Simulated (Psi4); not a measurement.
# PBE0/def2-TZVP (density fitting, core potential, sweep point 5) run of InCNF2 (SMILES N#[C][In]([F])[F])

Aim: the vertical singlet–triplet gap of InCNF2 at PBE0/def2-TZVP (density fitting, core potential, sweep point 5), from 2 runs. 

The results are computed with Psi4 1.11.

4 further runs of the same task are left out: 4 set aside as unsound or not needed. Runs told in other sessions of the task aren't counted.

**1. The structure to begin with**

InCNF2 has 5 atoms, charge 0, and is taken as a singlet. SMILES: `N#[C][In]([F])[F]`. Geometry: relaxed at PBE0-D4/def2-TZVP.

Bond lengths: N1–C2 1.152 Å, C2–In3 2.072 Å, In3–F4 1.919 Å, In3–F5 1.919 Å. Angles: N1–C2–In3 180.0°, C2–In3–F4 123.5°, C2–In3–F5 123.5°, F4–In3–F5 112.9°.

**2. The energy at PBE0/def2-TZVP (density fitting, core potential, sweep point 5)**

cf2inn.dat

```
memory 1.6 GB

molecule {
  0 1
  N      1.298000    -1.592200     1.589600
  C      0.724900    -0.890300     0.878600
  In    -0.306000     0.372300    -0.400300
  F     -1.872100    -0.154800    -1.375500
  F      0.205100     2.191400    -0.733700
  symmetry c1
}

set {
  basis def2-TZVP
  reference rks
  puream true
  scf_type df
  dft_radial_points 99
  dft_spherical_points 590
  d_convergence 1e-06
  e_convergence 1e-06
}

energy_value, wavefunction = energy("pbe0", return_wfn=True)
```

Command:

```console
$ psi4 -n 1 cf2inn.dat cf2inn.out
```

cf2inn.out:

```text
[...]
    !!!  WARNING: ECP capability is in beta. Please check occupations closely.  !!!
[...]
  Running in c1 symmetry.
[...]
  Nuclear repulsion =  224.094838561306574
[...]
  Multiplicity = 1
[...]
  Nalpha       = 26
  Nbeta        = 26
[...]
    Number of basis functions: 174
[...]
   @DF-RKS iter   1:  -482.23875644583188   -1.49552e+00   5.19382e-03 DIIS/ADIIS
[...]
   @DF-RKS iter  10:  -482.53762756068977   -1.89114e-08   1.74958e-07 DIIS
[...]
    Orbital Energies [Eh]
    ---------------------
    Doubly Occupied:
       1A    -24.748196     2A    -24.748193     3A    -14.424838
       4A    -10.289559     5A     -4.796128     6A     -3.200125
       7A     -3.187321     8A     -3.186585     9A     -1.181774
      10A     -1.180078    11A     -0.966242    12A     -0.872108
      13A     -0.866146    14A     -0.865482    15A     -0.859873
      16A     -0.852112    17A     -0.559146    18A     -0.478547
      19A     -0.445672    20A     -0.431155    21A     -0.423777
      22A     -0.418230    23A     -0.414298    24A     -0.397380
      25A     -0.396698    26A     -0.394518
[...]
  @DF-RKS Final Energy:  -482.53762756068977
   => Energetics <=
    Nuclear Repulsion Energy =            224.0948385613065739
    One-Electron Energy =               -1185.3325304247739496
    Two-Electron Energy =                 516.4936427578305711
    DFT Exchange-Correlation Energy =     -37.7935784550529945
    Empirical Dispersion Energy =           0.0000000000000000
    VV10 Nonlocal Energy =                  0.0000000000000000
    Total Energy =                       -482.5376275606897707
[...]
 Multipole Moments:
 ------------------------------------------------------------------------------------
     Multipole            Electronic (a.u.)      Nuclear  (a.u.)        Total (a.u.)
 ------------------------------------------------------------------------------------
 L = 1.  Multiply by 2.5417464519 to convert [e a0] to [Debye]
 Dipole X            :         -6.9252272            6.8408331           -0.0843942
 Dipole Y            :          8.4825467           -8.3790718            0.1034749
 Dipole Z            :         -8.5928759            8.4879809           -0.1048950
 Magnitude           :                                                    0.1698010
[...]
```

Wall time 17 s (1 thread of AMD EPYC 7B13 (Zen 3), shared host); peak memory 1.2 GiB.

**3. The triplet**

job.inp

```
memory 1600 mb

molecule geom {
  0 3
  N      1.298000    -1.592200     1.589600
  C      0.724900    -0.890300     0.878600
  In    -0.306000     0.372300    -0.400300
  F     -1.872100    -0.154800    -1.375500
  F      0.205100     2.191400    -0.733700
  symmetry c1
}

set {
  basis def2-TZVP
  reference uks
  puream true
  scf_type df
  dft_radial_points 99
  dft_spherical_points 590
  d_convergence 1e-06
  e_convergence 1e-06
  maxiter 100
}

e, wfn = energy('pbe0', return_wfn=True)
```

Command:

```console
$ psi4 -i job.inp -o job.out -n 1
```

job.out:

```text
[...]
    !!!  WARNING: ECP capability is in beta. Please check occupations closely.  !!!
[...]
  Running in c1 symmetry.
[...]
  Nuclear repulsion =  224.094838561306574
[...]
  Multiplicity = 3
[...]
  Nalpha       = 27
  Nbeta        = 25
[...]
    Number of basis functions: 174
[...]
   @DF-UKS iter   1:  -481.84514640796692   -1.10191e+00   6.04972e-03 DIIS/ADIIS
[...]
   @DF-UKS iter  27:  -482.31544843139795   -1.85727e-07   7.16521e-07 DIIS
[...]
   @S^2 Observed:                2.010784455E+00
[...]
    Orbital Energies [Eh]
    ---------------------
    Alpha Occupied:
       1A    -24.791259     2A    -24.791120     3A    -14.453267
       4A    -10.307168     5A     -4.762248     6A     -3.158468
       7A     -3.155883     8A     -3.154800     9A     -1.226621
      10A     -1.224853    11A     -0.992216    12A     -0.844475
      13A     -0.830583    14A     -0.829724    15A     -0.829009
      16A     -0.828174    17A     -0.579337    18A     -0.513024
      19A     -0.503091    20A     -0.476927    21A     -0.460670
      22A     -0.456878    23A     -0.449679    24A     -0.441925
      25A     -0.416173    26A     -0.414614    27A     -0.181117
    Alpha Virtual:
[...]
  @DF-UKS Final Energy:  -482.31544843139795
   => Energetics <=
    Nuclear Repulsion Energy =            224.0948385613065739
    One-Electron Energy =               -1185.0828950384411655
    Two-Electron Energy =                 516.4111756067147780
    DFT Exchange-Correlation Energy =     -37.7385675609781472
    Empirical Dispersion Energy =           0.0000000000000000
    VV10 Nonlocal Energy =                  0.0000000000000000
    Total Energy =                       -482.3154484313979538
  UHF NO Occupations:
  HONO-2 :   25  A 1.9974324
  HONO-1 :   26  A 1.0000000
[...]
 Multipole Moments:
 ------------------------------------------------------------------------------------
     Multipole            Electronic (a.u.)      Nuclear  (a.u.)        Total (a.u.)
 ------------------------------------------------------------------------------------
 L = 1.  Multiply by 2.5417464519 to convert [e a0] to [Debye]
 Dipole X            :         -6.7819726            6.8408331            0.0588605
 Dipole Y            :          8.3065549           -8.3790718           -0.0725169
 Dipole Z            :         -8.4144463            8.4879809            0.0735346
 Magnitude           :                                                    0.1188722
[...]
```

Wall time 58 s (1 thread of AMD EPYC 7B13 (Zen 3), shared host); peak memory 1.3 GiB.

**4. Summary of results**

Level: PBE0/def2-TZVP (density fitting, core potential, sweep point 5).

```
                                        quantity          value
                           singlet: total energy  -482.53763 Eh
                          singlet: dipole moment         0.43 D
                            singlet: HOMO energy      -10.74 eV
                            singlet: LUMO energy       -2.87 eV
                          singlet: HOMO–LUMO gap        7.87 eV
                           triplet: total energy  -482.31545 Eh
                          triplet: dipole moment         0.30 D
     triplet: HOMO energy (highest over α and β)       -4.93 eV
                                   triplet: ⟨S²⟩          2.011
vertical energy of the triplet above the singlet       6.046 eV
```

What this shows: At this shape the triplet lies 6.05 eV (583 kJ/mol) above the singlet.
